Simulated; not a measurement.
# In3Bi: one candidate structure

Aim: relax In3Bi from this start, BiF3 (D0_3) type (Fm-3m, No. 225), and see where it ends.

Method: DFT PBE, scalar-relativistic, plane waves, PAW.

### Step 1. The structure to begin with

It takes space group Fm-3m (No. 225, cubic). The conventional cell has a = 7.876 Å, b = 7.876 Å, c = 7.876 Å, α = 90.00°, β = 90.00°, γ = 90.00°. In (site symmetry m-3m) is surrounded by 8 In at 3.41 Å. In (site symmetry -43m) has 4 In at 3.41 Å and 4 Bi at 3.41 Å as nearest neighbours. Around Bi (site symmetry m-3m) lie 8 In at 3.41 Å.

Coordinates:

```cif
data_structure
_symmetry_space_group_name_H-M 'P 1'
_symmetry_Int_Tables_number 1
_cell_length_a 5.5689
_cell_length_b 5.5689
_cell_length_c 5.5689
_cell_angle_alpha 60.000
_cell_angle_beta 60.000
_cell_angle_gamma 60.000
_cell_volume 122.12
loop_
_atom_site_label
_atom_site_type_symbol
_atom_site_fract_x
_atom_site_fract_y
_atom_site_fract_z
_atom_site_occupancy
In1 In 0.50000 0.50000 0.50000 1
In2 In 0.25000 0.25000 0.25000 1
In3 In 0.75000 0.75000 0.75000 1
Bi1 Bi 0.00000 0.00000 0.00000 1
```

### Step 2. Quick check of gap, pressure and forces

File input.yaml:

```yaml
crystal:
  lattice:
    - [0.0, 3.9377742842, 3.9377742842]
    - [3.9377742842, 0.0, 3.9377742842]
    - [3.9377742842, 3.9377742842, 0.0]
  atoms:
    - { symbol: In, position: [0.5, 0.5, 0.5] }
    - { symbol: In, position: [0.25, 0.25, 0.25] }
    - { symbol: In, position: [0.75, 0.75, 0.75] }
    - { symbol: Bi, position: [0.0, 0.0, 0.0] }
basis:
  ecutwfc: 420
kpoints:
  mp_grid: { grid: [4, 4, 4] }
hamiltonian:
  xc: pbe
scf:
  occupations: { method: gaussian, width: 0.1 }
  lower_state_search: "off"
output:
  forces: true
  stress: true
  eigenvalues: true
```

The run is started by

```console
> dft run input.yaml --threads 1 --pin off --max-ram 2560MiB --backend cpu --events-out ev --progress --plain --runs-dir out
```

Output, cut to the lines that bear on the results:

```text
[...]
SCF converged after 6 iterations
Free energy (F): -29190.030129 eV
[...]
E sigma→0 (E₀):  -29190.027532 eV
Entropy (-TS):   -0.005194 eV (-1.298 meV/atom)
Fermi energy:    8.833727 eV
[...]
--- Forces (eV/Å), atoms counted from 1 ---
  atom   1  In     0.00000000    -0.00000000     0.00000000
  atom   2  In    -0.00000000    -0.00000000     0.00000000
  atom   3  In     0.00000000     0.00000000    -0.00000000
  atom   4  Bi    -0.00000000     0.00000000     0.00000000
[...]
--- Stress (GPa, compression-positive) ---
       -0.169563      -0.000000      -0.000000
       -0.000000      -0.169563       0.000000
        0.000000       0.000000      -0.169563
  P = ⅓ Tr σ = -0.1696 GPa (-1.696 kbar)
--- Band table (eV; the first three rows and the last of 8) ---
[...]
```

It took 2.4 s on 1 thread of Arm Neoverse V1, shared host; peak memory 0.37 GiB.

The probe gives pressure -0.2 GPa, largest force 0.00 eV/Å, gap on this mesh none (metal). By this gap the next run takes a mesh of 10×10×10.

### Step 3. The relaxation

Edit input.yaml of step 2 so:

```diff
@@ -13,3 +13,3 @@
 kpoints:
-  mp_grid: { grid: [4, 4, 4] }
+  mp_grid: { grid: [10, 10, 10] }
 hamiltonian:
@@ -18,3 +18,2 @@
   occupations: { method: gaussian, width: 0.1 }
-  lower_state_search: "off"
 output:
@@ -23 +22,6 @@
   eigenvalues: true
+relax:
+  adjacent_minimum: "off"
+  f_tol: 0.01
+  max_steps: 80
+  cell: { stress_tol: 0.05 }
```

The run is started by

```console
> dft run input.yaml --threads 1 --pin off --max-ram 2560MiB --backend cpu --events-out ev --progress --plain --runs-dir out
```

Output:

```text
Warning: RAYON_NUM_THREADS=1 ignored (pool sized by the plan → 1); use --threads N
Engine: dft, aarch64-unknown-linux-gnu
Pseudopotentials: kind: paw
Pseudopotential: In, paw, valence charge 13, recommended cutoff 420 eV (normal), In.paw
Pseudopotential: Bi, paw, valence charge 15, recommended cutoff 420 eV (normal), Bi.paw
Functional definition: PBE
  parameter kappa = 0.804
  parameter beta = 0.06672455060314922
  exchange = pbe_x(kappa = kappa, mu = beta*pi^2/3)
  correlation = pbe_c(beta = beta)
Crystal: 4 atoms, lattice volume = 122.119 Å³
Basis set: ecut = 420 eV, 2421 PW (Γ), exchange–correlation on 80×80×80 points (8 copies of the dense FFT grid, shifted against one another)
Bands: 33, of which v1, the nominal top of the filled ones, is band 27 counted from 1 (26 counted from 0)
Symmetry: 48 space group operations
Space group: Fm-3m (ITA 225), of the structure as read, at distance tolerance 5.0e-5 Å
k-points: 47 of 1000
Non-local potential: In, projectors of the file, l = 0: 2, l = 1: 2, l = 2: 2, l = 3: 2
Non-local potential: Bi, projectors of the file, l = 0: 2, l = 1: 2, l = 2: 2, l = 3: 2
PAW form: soft (Blöchl's): semilocal exchange-correlation on the pseudo side does not see the compensation charge
PAW one-centre angular grid: In, 590 points (default); XC on 64 Gauss nodes
PAW one-centre angular grid: Bi, 590 points (default); XC on 64 Gauss nodes
Initial density: superposition of atomic densities (neutral atoms: chi_scale 0, normalization atom), corrected by the library's trained network
Initial wavefunctions: pseudopotential atomic-orbital guess
Functional: x = pbe(κ = 0.804, μ = 0.2195149727645171), c = pbe(β = 0.06672455060314922)
SCF iter   1: F=—  HF=-29190.021996 eV  |F-HF|=—  |Δ(HF+E_count)|=         —  Δρ=9.06e-4  dr2=1.98e-3  ethr=1.77e-3  ⟨swp⟩=6.8  Hψ=6750  notcnv=0
preconditioner: auto → Kerker (q_TF=auto, 2.381 Å⁻¹)  [metal: Δε(μ)=0.031 eV  Ē_g=15.890 eV  σ=0.100 eV  W_gap=0.17  n_scr=26 (ndim 8)  ℏωp=24.7 eV  f_vac=0.000  D(μ)=1.95/eV (n_scr^D=14)]
SCF iter   2: F=—  HF=-29190.019703 eV  |F-HF|=—  |Δ(HF+E_count)|=   2.29e-3  Δρ=5.06e-4  dr2=7.52e-4  ethr=3.66e-6  ⟨swp⟩=2.0  Hψ=3176  notcnv=0
SCF iter   3: F=—  HF=-29190.019679 eV  |F-HF|=—  |Δ(HF+E_count)|=   2.38e-5  Δρ=2.15e-4  dr2=1.27e-4  ethr=1.39e-6  ⟨swp⟩=2.3  Hψ=2109  notcnv=0
SCF iter   4: F=—  HF=-29190.019658 eV  |F-HF|=—  |Δ(HF+E_count)|=   2.15e-5  Δρ=1.09e-4  dr2=1.69e-5  ethr=2.36e-7  ⟨swp⟩=2.0  Hψ=1715  notcnv=0
SCF iter   5: F=—  HF=-29190.019643 eV  |F-HF|=—  |Δ(HF+E_count)|=   1.48e-5  Δρ=2.29e-5  dr2=7.51e-7  ethr=3.12e-8  ⟨swp⟩=2.0  Hψ=2776  notcnv=0
SCF iter   6: F=—  HF=-29190.019643 eV  |F-HF|=—  |Δ(HF+E_count)|=   1.41e-7  Δρ=1.18e-5  dr2=1.00e-7  ethr=1.85e-10  ⟨swp⟩=7.2  Hψ=7338  notcnv=0
SCF iter   7: F=-29190.019643 eV  HF=-29190.019643 eV  |F-HF|=8.59e-9  |Δ(HF+E_count)|=   4.78e-8  Δρ=3.40e-6  dr2=8.52e-9  ethr=1.85e-10  ⟨swp⟩=4.0  Hψ=5134  notcnv=0
SCF 1 converged in 7 iterations: F = -29190.019643 eV  dr2 = 8.52e-9
relax step   1: F+E_penalty+E_count = -29190.01964251 eV  Δ(F+E_penalty+E_count) = +0.000e0 eV  max|allowed force component| = 5.204e-18 eV/Å  Δτ_max = 0.0000 Å  P = -1.064 GPa  Ω = 122.119 Å³  (7 SCF iters, dr2 threshold 1.00e-7 eV, accepted)
Crystal: 4 atoms, lattice volume = 118.751 Å³
Basis set: ecut = 420 eV, 2277 PW (Γ), exchange–correlation on 80×80×80 points (8 copies of the dense FFT grid, shifted against one another)
Initial density: handed on by an earlier stage of this run
Initial wavefunctions: those handed on with the density
iter 1 solved again at ethr=1.55e-6 eV; its pass at ethr=3.10e-3 eV (dr2=8.35e-4 eV) is discarded
SCF iter   1: F=—  HF=-29190.034083 eV  |F-HF|=—  |Δ(HF+E_count)|=         —  Δρ=5.43e-4  dr2=1.02e-3  ethr=1.55e-6  ⟨swp⟩=3.0  Hψ=9554  notcnv=0
preconditioner: auto → Kerker (q_TF=auto, 2.392 Å⁻¹)  [metal: Δε(μ)=0.027 eV  Ē_g=15.956 eV  σ=0.100 eV  W_gap=0.15  n_scr=26 (ndim 8)  ℏωp=25.0 eV  f_vac=0.000  D(μ)=1.78/eV (n_scr^D=14)]
SCF iter   2: F=—  HF=-29190.033918 eV  |F-HF|=—  |Δ(HF+E_count)|=   1.65e-4  Δρ=3.46e-4  dr2=3.93e-4  ethr=1.55e-6  ⟨swp⟩=1.3  Hψ=1571  notcnv=0
SCF iter   3: F=—  HF=-29190.033819 eV  |F-HF|=—  |Δ(HF+E_count)|=   9.86e-5  Δρ=6.73e-5  dr2=1.13e-5  ethr=7.29e-7  ⟨swp⟩=2.0  Hψ=1707  notcnv=0
SCF iter   4: F=—  HF=-29190.033816 eV  |F-HF|=—  |Δ(HF+E_count)|=   2.54e-6  Δρ=2.07e-5  dr2=4.51e-7  ethr=2.09e-8  ⟨swp⟩=3.0  Hψ=2835  notcnv=0
SCF iter   5: F=-29190.033817 eV  HF=-29190.033817 eV  |F-HF|=2.29e-8  |Δ(HF+E_count)|=   1.86e-7  Δρ=4.34e-6  dr2=3.76e-8  ethr=7.41e-10  ⟨swp⟩=6.7  Hψ=6578  notcnv=0
SCF 2 converged in 5 iterations: F = -29190.033817 eV  dr2 = 3.76e-8
relax step   2: F+E_penalty+E_count = -29190.03381663 eV  Δ(F+E_penalty+E_count) = -1.417e-2 eV  max|allowed force component| = 1.018e-16 eV/Å  Δτ_max = 0.0000 Å  P = -0.183 GPa  Ω = 118.751 Å³  energy of the carried Pulay correction = +7.789e-4 eV  (5 SCF iters, dr2 threshold 4.00e-7 eV, accepted)
Crystal: 4 atoms, lattice volume = 118.075 Å³
iter 1 solved again at ethr=1.04e-7 eV; its pass at ethr=3.10e-3 eV (dr2=5.64e-5 eV) is discarded
SCF iter   1: F=—  HF=-29190.034346 eV  |F-HF|=—  |Δ(HF+E_count)|=         —  Δρ=1.09e-4  dr2=3.91e-5  ethr=1.04e-7  ⟨swp⟩=3.0  Hψ=7889  notcnv=0
preconditioner: auto → Kerker (q_TF=auto, 2.395 Å⁻¹)  [metal: Δε(μ)=0.022 eV  Ē_g=15.979 eV  σ=0.100 eV  W_gap=0.13  n_scr=26 (ndim 8)  ℏωp=25.1 eV  f_vac=0.000  D(μ)=1.76/eV (n_scr^D=14)]
SCF iter   2: F=—  HF=-29190.034341 eV  |F-HF|=—  |Δ(HF+E_count)|=   5.06e-6  Δρ=6.99e-5  dr2=1.55e-5  ethr=7.24e-8  ⟨swp⟩=1.0  Hψ=1552  notcnv=0
SCF iter   3: F=—  HF=-29190.034337 eV  |F-HF|=—  |Δ(HF+E_count)|=   3.78e-6  Δρ=1.25e-5  dr2=3.63e-7  ethr=2.87e-8  ⟨swp⟩=2.0  Hψ=1724  notcnv=0
SCF iter   4: F=-29190.034337 eV  HF=-29190.034337 eV  |F-HF|=4.23e-9  |Δ(HF+E_count)|=   5.42e-8  Δρ=3.97e-6  dr2=1.59e-8  ethr=1.55e-10  ⟨swp⟩=6.6  Hψ=7102  notcnv=0
SCF 3 converged in 4 iterations: F = -29190.034337 eV  dr2 = 1.59e-8
relax step   3: F+E_penalty+E_count = -29190.03433700 eV  Δ(F+E_penalty+E_count) = -5.204e-4 eV  max|allowed force component| = 1.099e-16 eV/Å  Δτ_max = 0.0000 Å  P = +0.014 GPa  Ω = 118.075 Å³  energy of the carried Pulay correction = +9.400e-4 eV  (4 SCF iters, dr2 threshold 8.39e-8 eV, accepted)
Initial wavefunctions: pseudopotential atomic-orbital guess (no wavefunctions were taken with the density)
iter 1 solved again at ethr=9.73e-8 eV; its pass at ethr=3.10e-3 eV (dr2=5.26e-5 eV) is discarded
SCF iter   1: F=—  HF=-29190.033358 eV  |F-HF|=—  |Δ(HF+E_count)|=         —  Δρ=5.89e-5  dr2=7.64e-7  ethr=9.73e-8  ⟨swp⟩=3.3  Hψ=11450  notcnv=0
preconditioner: auto → Kerker (q_TF=auto, 2.395 Å⁻¹)  [metal: Δε(μ)=0.023 eV  Ē_g=15.981 eV  σ=0.100 eV  W_gap=0.13  n_scr=26 (ndim 8)  ℏωp=25.1 eV  f_vac=0.000  D(μ)=1.76/eV (n_scr^D=14)]
SCF iter   2: F=—  HF=-29190.033374 eV  |F-HF|=—  |Δ(HF+E_count)|=   1.59e-5  Δρ=2.86e-5  dr2=1.71e-7  ethr=1.41e-9  ⟨swp⟩=2.0  Hψ=2619  notcnv=0
SCF iter   3: F=—  HF=-29190.033374 eV  |F-HF|=—  |Δ(HF+E_count)|=   1.65e-7  Δρ=6.58e-6  dr2=1.85e-8  ethr=3.17e-10  ⟨swp⟩=3.0  Hψ=2905  notcnv=0
SCF iter   4: F=—  HF=-29190.033374 eV  |F-HF|=—  |Δ(HF+E_count)|=   5.21e-9  Δρ=5.39e-7  dr2=3.93e-10  ethr=3.43e-11  ⟨swp⟩=2.7  Hψ=2554  notcnv=0
SCF iter   5: F=-29190.033374 eV  HF=-29190.033374 eV  |F-HF|=7.28e-12  |Δ(HF+E_count)|=  7.64e-11  Δρ=1.77e-7  dr2=3.84e-11  ethr=1.00e-12  ⟨swp⟩=6.1  Hψ=6826  notcnv=0
SCF 4 converged in 5 iterations: F = -29190.033374 eV  dr2 = 3.84e-11
relax step   4: F+E_penalty+E_count = -29190.03337407 eV  Δ(F+E_penalty+E_count) = +9.629e-4 eV  max|allowed force component| = 1.076e-16 eV/Å  Δτ_max = 0.0000 Å  P = +0.015 GPa  Ω = 118.075 Å³  stress off target by 1.47e-2 GPa  SCF on the basis re-selected at this cell (its energy is not comparable with the rows above)  (5 SCF iters)
basis re-selected at this cell: Δ(F+E_penalty+E_count) = +9.629e-4 eV, ΔP = +0.000 GPa vs the last step (what re-selecting the basis moved, of the pressure what is left beyond the Pulay correction that the steps carried, after the strain that the cell walked since its last selection, with what the two solves' SCF thresholds leave and, on support functions, any second-order correction that the steps lacked; it is no measure of the basis error at this ecutwfc). This SCF's stress stands 1.47e-2 GPa from its target on what of the cell is left free (relax.cell.stress_tol is 5.00e-2 GPa) and its largest allowed force component is 1.08e-16 eV/Å (relax.f_tol is 1.00e-2 eV/Å): within both
SCF converged after 5 iterations
Free energy (F): -29190.033374 eV
Harris-Foulkes:  -29190.033374 eV  (|F-HF|=7.28e-12)
Internal energy: -29190.024572 eV  (E = F + TS)
E sigma→0 (E₀):  -29190.028973 eV
Entropy (-TS):   -0.008802 eV (-2.201 meV/atom)
Fermi energy:    9.679577 eV
--- Per-component energies (eV) ---
  E_band       = -202.593681
  E_kinetic    = 1023.094349
  E_local      = -4816.752990  (includes V_loc(G=0)·N_el)
  E_nonlocal   = 1657.313347
  E_hartree    = 1778.147827
  E_xc         = -798.867030
  E_vxc        = -443.335395  (∫ρ·V_xc dr)
  E_paw        = -23117.228009  (= ΣΔE_a)
  E_vpaw       = -1179.208279  (= ΣTr[D̂ρ^β])
  E_aug_tail   = -0.000363  (compensation charges beyond the density's cutoff)
  E_ewald      = -4915.731704
  E_smearing   = -0.008802  (= −TS)
  E_closure    = -0.000000  (closes the sum)
  Σ components = -29190.033374   (vs F -29190.033374, Δ=0.00e0)
--- Forces (eV/Å), atoms counted from 1 ---
  atom   1  In     0.00000000    -0.00000000    -0.00000000
  atom   2  In    -0.00000000    -0.00000000    -0.00000000
  atom   3  In     0.00000000     0.00000000     0.00000000
  atom   4  Bi    -0.00000000    -0.00000000    -0.00000000
  max |Σ_I F_I| component: 9.25e-18 eV/Å
--- Stress (GPa, compression-positive) ---
        0.014678      -0.000000      -0.000000
       -0.000000       0.014678      -0.000000
       -0.000000      -0.000000       0.014678
  P = ⅓ Tr σ = 0.0147 GPa (0.147 kbar)
--- Band table (eV; the first three rows and the last of 47) ---
  k-point 0: bands = ["-13.1232", "-13.1232", "-13.1232", "-13.1137", "-13.1137", "-4.9713", "-4.9713", "-4.9696", "-4.9696", "-4.9696", "-4.8535", "-4.8535", "-4.8535", "-4.7773", "-4.7773", "-4.7241", "-4.7241", "-4.7196", "-4.7196", "-4.7196", "-1.7775", "3.5088", "6.9869", "8.2622", "8.2622", "8.2622", "8.9959", "9.6364", "9.6364", "9.6364", "10.4647", "10.4647", "10.4647"]
  k-point 1: bands = ["-13.1232", "-13.1231", "-13.1231", "-13.1137", "-13.1137", "-4.9735", "-4.9733", "-4.9733", "-4.9676", "-4.9676", "-4.8488", "-4.8488", "-4.8438", "-4.7779", "-4.7779", "-4.7308", "-4.7308", "-4.7279", "-4.7163", "-4.7163", "-1.7318", "3.4401", "6.7292", "8.0900", "8.1398", "8.1398", "8.5033", "9.7514", "9.7514", "10.3211", "10.4425", "10.4425", "11.2714"]
  k-point 2: bands = ["-13.1232", "-13.1230", "-13.1230", "-13.1136", "-13.1136", "-4.9818", "-4.9818", "-4.9799", "-4.9574", "-4.9574", "-4.8374", "-4.8374", "-4.8206", "-4.7800", "-4.7800", "-4.7515", "-4.7421", "-4.7421", "-4.7144", "-4.7144", "-1.6036", "3.2438", "6.0579", "7.8035", "7.9258", "7.9258", "8.3959", "9.6089", "9.6089", "10.8332", "10.8332", "11.6126", "12.7242"]
  k-point 46: bands = ["-13.1233", "-13.1228", "-13.1222", "-13.1138", "-13.1131", "-5.0034", "-4.9933", "-4.9780", "-4.9590", "-4.9057", "-4.8334", "-4.8215", "-4.8192", "-4.8073", "-4.7878", "-4.7670", "-4.7542", "-4.7444", "-4.7238", "-4.6926", "-0.9843", "3.5689", "3.9787", "4.1052", "7.7603", "8.3535", "9.1878", "9.8070", "12.5672", "12.8425", "13.9343", "14.3133", "14.3324"]
--- Relaxed structure (3 steps of the walk, 3 accepted, 1 SCFs on fresh bases) ---
  F+E_penalty+E_count = -29190.03337407 eV   max|allowed force component| = 1.076e-16 eV/Å   (the final SCF, on the basis selected at the relaxed cell)
  cell:  # Å, volume = 118.0746 Å³
    - [3.85337509987729e-34, 3.8938164171113154, 3.8938164171113154]
    - [3.8938164171113154, 1.1146126321959096e-34, 3.8938164171113154]
    - [3.8938164171113154, 3.8938164171113154, 1.0509204817847155e-33]
  atoms:
    - { symbol: In, position: [0.49999999999999994, 0.49999999999999994, 0.49999999999999994] }
    - { symbol: In, position: [0.24999999999999997, 0.24999999999999997, 0.24999999999999997] }
    - { symbol: In, position: [0.7499999999999999, 0.7499999999999999, 0.7499999999999999] }
    - { symbol: Bi, position: [1.5535644314062696e-34, -1.982792726863464e-34, -4.0534689919659377e-35] }
```

Wall time 48 s (1 thread of Arm Neoverse V1, shared host); peak memory 0.47 GiB.

Step by step:

```csv
step,E - E(step 1) (eV/cell),largest force component (eV/Å),pressure (GPa),volume (Å³)
1,0.0000,0.0000,-1.06,122.12
2,-0.0142,0.0000,-0.18,118.75
3,-0.0147,0.0000,0.01,118.07
4,-0.0137,0.0000,0.01,118.07
```

Step 1 is the start. Step 4 repeats the geometry before it on a plane-wave basis chosen anew for that cell, so its energy need not be comparable with the rows above.

Lengths and angles in the start's conventional setting:

|  | before | after | change |
| --- | --- | --- | --- |
| a (Å) | 7.876 | 7.788 | -1.1 % |
| b (Å) | 7.876 | 7.788 | -1.1 % |
| c (Å) | 7.876 | 7.788 | -1.1 % |
| volume (Å³/atom) | 30.53 | 29.52 | -3.3 % |
| shortest distance (Å) | 3.410 | 3.372 | -1.1 % |
| space group (0.01 Å) | Fm-3m | Fm-3m | same |

Forces and stress were held to the start's 48 operations: a distortion of lower symmetry was not tested.

### Step 4. Changing settings: basis.precision f64, eigensolver.kind davidson

Edit input.yaml of step 3 so:

```diff
@@ -12,2 +12,3 @@
   ecutwfc: 420
+  precision: f64
 kpoints:
@@ -18,6 +19,7 @@
   occupations: { method: gaussian, width: 0.1 }
+  eigensolver: { kind: davidson }
 output:
   forces: true
+  eigenvalues: true
   stress: true
-  eigenvalues: true
 relax:
```

The run is started by

```console
> dft run input.yaml --threads 1 --pin off --max-ram 2560MiB --backend cpu --events-out ev --progress --plain --runs-dir out
```

Output, cut to the lines that bear on the results:

```text
Warning: RAYON_NUM_THREADS=1 ignored (pool sized by the plan → 1); use --threads N
[...]
[... 4 set-up lines as earlier in the session ...]
[...]
Crystal: 4 atoms, lattice volume = 122.119 Å³
Basis set: ecut = 420 eV, 2421 PW (Γ), exchange–correlation on 80×80×80 points (8 copies of the dense FFT grid, shifted against one another)
Bands: 33, of which v1, the nominal top of the filled ones, is band 27 counted from 1 (26 counted from 0)
[... 2 set-up lines as earlier in the session ...]
k-points: 47 of 1000
[...]
SCF iter   1: F=—  HF=-29190.018052 eV  |F-HF|=—  |Δ(HF+E_count)|=         —  Δρ=7.77e-4  dr2=1.79e-3  ethr=1.77e-3  ⟨swp⟩=6.8  Hψ=6566  notcnv=1
[...]
        0.014739      -0.000000      -0.000000
       -0.000000       0.014739      -0.000000
       -0.000000      -0.000000       0.014739
  P = ⅓ Tr σ = 0.0147 GPa (0.147 kbar)
--- Band table (eV; the first three rows and the last of 47) ---
[...]
--- Relaxed structure (3 steps of the walk, 3 accepted, 1 SCFs on fresh bases) ---
  F+E_penalty+E_count = -29190.03337410 eV   max|allowed force component| = 1.006e-16 eV/Å   (the final SCF, on the basis selected at the relaxed cell)
  cell:  # Å, volume = 118.0744 Å³
    - [4.776911280839616e-35, 3.893814123943807, 3.893814123943807]
    - [3.893814123943807, -3.4393761222045233e-34, 3.893814123943807]
    - [3.893814123943807, 3.893814123943807, -2.4521477908310027e-34]
  atoms:
    - { symbol: In, position: [0.49999999999999994, 0.49999999999999994, 0.49999999999999994] }
    - { symbol: In, position: [0.24999999999999997, 0.24999999999999997, 0.24999999999999997] }
    - { symbol: In, position: [0.7500000000000001, 0.7500000000000001, 0.7500000000000001] }
    - { symbol: Bi, position: [2.407244743068538e-34, -1.946174585930543e-34, -8.915721270624216e-35] }
```

Wall time 60 s (1 thread of Arm Neoverse V1, shared host); peak memory 0.45 GiB.

```
    run     ending  energy change  pressure (GPa)  gap (eV)  force (eV/Å)  cycles  time
 step 3  converged              0             0.0      0.00          0.00       -  48 s
variant  converged   0.0 meV/atom             0.0      0.00          0.00       -  60 s
```

Energy and cycle count are those of the reference, so the change (arithmetic precision and solver) left the result and the number of cycles as they were.

### Step 5. Reference for the rattle test

File input.yaml:

```yaml
crystal:
  lattice:
    - [0.0, 3.8938164171, 3.8938164171]
    - [3.8938164171, 3.8938164171, 0.0]
    - [-3.8938164171, 7.7876328342, -3.8938164171]
  atoms:
    - { symbol: In, position: [0.75, 0.75, 0.75] }
    - { symbol: In, position: [0.25, 0.25, 0.25] }
    - { symbol: In, position: [0.375, 0.375, 0.875] }
    - { symbol: In, position: [0.875, 0.875, 0.375] }
    - { symbol: In, position: [0.125, 0.125, 0.625] }
    - { symbol: In, position: [0.625, 0.625, 0.125] }
    - { symbol: Bi, position: [0.5, 0.5, 0.5] }
    - { symbol: Bi, position: [0.0, 1.0, 0.0] }
basis:
  ecutwfc: 420
kpoints:
  mp_grid: { grid: [6, 6, 6] }
hamiltonian:
  xc: pbe
scf:
  occupations: { method: gaussian, width: 0.1 }
output:
  forces: true
  stress: true
  eigenvalues: true
```

The run is started by

```console
> dft run input.yaml --threads 1 --pin off --max-ram 2560MiB --backend cpu --events-out ev --progress --plain --runs-dir out
```

Output, cut to the lines that bear on the results:

```text
[...]
SCF converged after 6 iterations
Free energy (F): -58379.886662 eV
[...]
E sigma→0 (E₀):  -58379.860046 eV
Entropy (-TS):   -0.053232 eV (-6.654 meV/atom)
Fermi energy:    9.723606 eV
[...]
--- Forces (eV/Å), atoms counted from 1 ---
  atom   1  In     0.00000000     0.00000000    -0.00000000
  atom   2  In     0.00000000     0.00000000     0.00000000
  atom   3  In     0.00781290    -0.00781290     0.00781290
  atom   4  In     0.00781290    -0.00781290     0.00781290
  atom   5  In    -0.00781290     0.00781290    -0.00781290
  atom   6  In    -0.00781290     0.00781290    -0.00781290
  atom   7  Bi     0.00000000     0.00000000     0.00000000
  atom   8  Bi     0.00000000     0.00000000     0.00000000
[...]
--- Stress (GPa, compression-positive) ---
       -0.067361      -0.130532       0.130532
       -0.130532      -0.067361      -0.130532
        0.130532      -0.130532      -0.067361
  P = ⅓ Tr σ = -0.0674 GPa (-0.674 kbar)
--- Band table (eV; the first three rows and the last of 32) ---
[...]
```

Run time: 25 s. Hardware: 1 thread of Arm Neoverse V1, shared host; peak memory 0.65 GiB.

The cell is 2 times the relaxed one, so that distortions of longer period can show.

[end of part 1 of 2]
